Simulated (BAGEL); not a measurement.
# HF/6-31G(d) (density fitting with qzvpp-jkfit, spherical functions) run of CH3ClGe (SMILES [CH3][Ge][Cl])

Aim: the energy change on altering one bond length of CH3ClGe at HF/6-31G* (density fitting with qzvpp-jkfit, spherical functions), from 2 runs. 

Program for the calculation: BAGEL 1.2.2.

### 1 The structure to begin with

CH3ClGe: 6 atoms, total charge 0, spin state singlet. As SMILES, `[CH3][Ge][Cl]`. Geometry: relaxed at PBE0-D4/def2-TZVP.

Bond lengths: C1–Ge2 1.984 Å, Ge2–Cl3 2.199 Å, C1–H4 1.092 Å, C1–H5 1.094 Å, C1–H6 1.094 Å. Angles: C1–Ge2–Cl3 96.1°, Ge2–C1–H4 111.6°, Ge2–C1–H5 109.4°, Ge2–C1–H6 109.6°, H4–C1–H5 109.5°, H4–C1–H6 109.5°, H5–C1–H6 107.2°.

### 2 A single-point energy at HF/6-31G(d) (density fitting with qzvpp-jkfit, spherical functions)

Input file hf.json:

```json
{ "bagel" : [

{
  "title" : "molecule",
  "basis" : "6-31gs.json",
  "df_basis" : "qzvpp-jkfit",
  "angstrom" : true,
  "geometry" : [
    { "atom" : "C", "xyz" : [   -0.360100,    0.453000,   -0.235800 ] },
    { "atom" : "Ge", "xyz" : [    1.405300,    0.063600,    0.581100 ] },
    { "atom" : "Cl", "xyz" : [    1.099300,   -2.105300,    0.776300 ] },
    { "atom" : "H", "xyz" : [   -0.475600,    1.516600,   -0.454300 ] },
    { "atom" : "H", "xyz" : [   -1.154600,    0.132300,    0.445100 ] },
    { "atom" : "H", "xyz" : [   -0.472200,   -0.124300,   -1.158500 ] }
  ]
},
{ "title" : "hf" },
{ "title" : "print", "file" : "orbitals.molden", "orbitals" : true }

]}
```

The basis set 6-31G* is read from a file made from the Basis Set Exchange's data (not shown).

Run with:

```
$ BAGEL_NUM_THREADS=1 BAGEL hf.json > hf.out
```

Output:

```text
* using 1 threads per process

  ===============================================================
  ===============================================================

  *** Geometry ***

  { "atom" : "C", "xyz" : [     -0.680490,      0.856046,     -0.445597 ] },
  { "atom" : "Ge", "xyz" : [      2.655632,      0.120187,      1.098120 ] },
  { "atom" : "Cl", "xyz" : [      2.077376,     -3.978440,      1.466994 ] },
  { "atom" : "H", "xyz" : [     -0.898754,      2.865959,     -0.858503 ] },
  { "atom" : "H", "xyz" : [     -2.181878,      0.250011,      0.841117 ] },
  { "atom" : "H", "xyz" : [     -0.892329,     -0.234893,     -2.189248 ] },

  Number of auxiliary basis functions:      523

  Since a DF basis is specified, we compute 2- and 3-index integrals:
    o Being stored without compression. Storage requirement is 0.021 GB

  Number of basis functions:       70
  Number of electrons      :       58

    * METHOD: MOLECULE                             0.28

  *** RHF ***

  === Nuclear Repulsion ===
   236.6079907662

      * DIIS with orbital gradients will be used.

  === RHF iteration (6-31gs.json) ===
      0      -2574.10632451          0.01204903           0.09
      1      -2574.18268565          0.00574702           0.09
      2      -2574.19838338          0.00113681           0.07
      3      -2574.19961073          0.00041527           0.06
      4      -2574.19970912          0.00011133           0.06
      5      -2574.19972804          0.00002628           0.09
      6      -2574.19972904          0.00001012           0.09
      7      -2574.19972917          0.00000310           0.09
      8      -2574.19972918          0.00000070           0.09
      9      -2574.19972918          0.00000024           0.09
     10      -2574.19972918          0.00000009           0.09
     11      -2574.19972918          0.00000003           0.09
     12      -2574.19972918          0.00000001           0.09
    * SCF iteration converged.

    * Permanent dipole moment:
           (    0.286997,    -1.020587,     0.276995) a.u.

    * METHOD: HF                                   1.32

    * METHOD: PRINT                                0.01

  ===============================================================
```

Wall time 1.8 s (1 thread of Arm Neoverse V2, shared host); peak memory 0.11 GiB.

### 3 The distorted shape

Input file job.json:

```json
{ "bagel": [

{
  "title": "molecule",
  "basis": "6-31gs.json",
  "df_basis": "qzvpp-jkfit",
  "angstrom": true,
  "geometry": [
    { "atom": "C", "xyz": [      -0.889735,       0.569823,      -0.480877 ] },
    { "atom": "Ge", "xyz": [       1.405300,       0.063600,       0.581100 ] },
    { "atom": "Cl", "xyz": [       1.099300,      -2.105300,       0.776300 ] },
    { "atom": "H", "xyz": [      -1.005235,       1.633423,      -0.699377 ] },
    { "atom": "H", "xyz": [      -1.684235,       0.249123,       0.200023 ] },
    { "atom": "H", "xyz": [      -1.001835,      -0.007477,      -1.403577 ] }
  ]
},

{ "title": "hf", "charge": 0 },

{ "title": "print", "file": "orbitals.molden", "orbitals": true }

]}
```

The basis set 6-31G* is read from a file made from the Basis Set Exchange's data (not shown).

Run with:

```
$ BAGEL_NUM_THREADS=1 BAGEL job.json > job.out
```

Output:

```text
* using 1 threads per process

  ===============================================================
  ===============================================================

  *** Geometry ***

  { "atom" : "C", "xyz" : [     -1.681355,      1.076809,     -0.908726 ] },
  { "atom" : "Ge", "xyz" : [      2.655632,      0.120187,      1.098120 ] },
  { "atom" : "Cl", "xyz" : [      2.077376,     -3.978440,      1.466994 ] },
  { "atom" : "H", "xyz" : [     -1.899619,      3.086722,     -1.321631 ] },
  { "atom" : "H", "xyz" : [     -3.182743,      0.470774,      0.377989 ] },
  { "atom" : "H", "xyz" : [     -1.893194,     -0.014129,     -2.652376 ] },

  Number of auxiliary basis functions:      523

  Since a DF basis is specified, we compute 2- and 3-index integrals:
    o Being stored without compression. Storage requirement is 0.021 GB

  Number of basis functions:       70
  Number of electrons      :       58

    * METHOD: MOLECULE                             0.28

  *** RHF ***

  === Nuclear Repulsion ===
   218.1538201032

      * DIIS with orbital gradients will be used.

  === RHF iteration (6-31gs.json) ===
      0      -2574.01025882          0.01459709           0.09
      1      -2574.10850666          0.00940595           0.09
      2      -2574.14970020          0.00140887           0.07
      3      -2574.15195187          0.00056436           0.06
      4      -2574.15220506          0.00017014           0.07
      5      -2574.15225220          0.00004298           0.09
      6      -2574.15225460          0.00001580           0.09
      7      -2574.15225486          0.00000330           0.09
      8      -2574.15225488          0.00000125           0.09
      9      -2574.15225488          0.00000035           0.09
     10      -2574.15225488          0.00000010           0.09
     11      -2574.15225488          0.00000003           0.08
     12      -2574.15225488          0.00000001           0.06
     13      -2574.15225488          0.00000000           0.06
    * SCF iteration converged.

    * Permanent dipole moment:
           (   -0.255836,    -0.837527,     0.015749) a.u.

    * METHOD: HF                                   1.37

    * METHOD: PRINT                                0.01

  ===============================================================
```

It took 1.8 s on 1 thread of Arm Neoverse V2, shared host; peak memory 0.11 GiB.

### 4 What came out

At HF/6-31G* (density fitting with qzvpp-jkfit, spherical functions):

| quantity | value |
| --- | --- |
| first shape: total energy | -2574.19973 Eh |
| first shape: dipole moment | 2.79 D |
| first shape: HOMO energy | -9.24 eV |
| first shape: LUMO energy | 0.35 eV |
| first shape: HOMO–LUMO gap | 9.60 eV |
| distorted shape: total energy | -2574.15225 Eh |
| distorted shape: dipole moment | 2.23 D |
| distorted shape: HOMO energy | -8.51 eV |
| distorted shape: LUMO energy | -0.04 eV |
| distorted shape: HOMO–LUMO gap | 8.48 eV |
| energy change with the C1–Ge2 bond stretched from 1.984 to 2.579 Å | 1.292 eV |

With the C1–Ge2 bond stretched from 1.984 to 2.579 Å the energy rises by 1.29 eV (30 kcal/mol). The first shape isn't relaxed at this level, so the change isn't measured from a minimum.
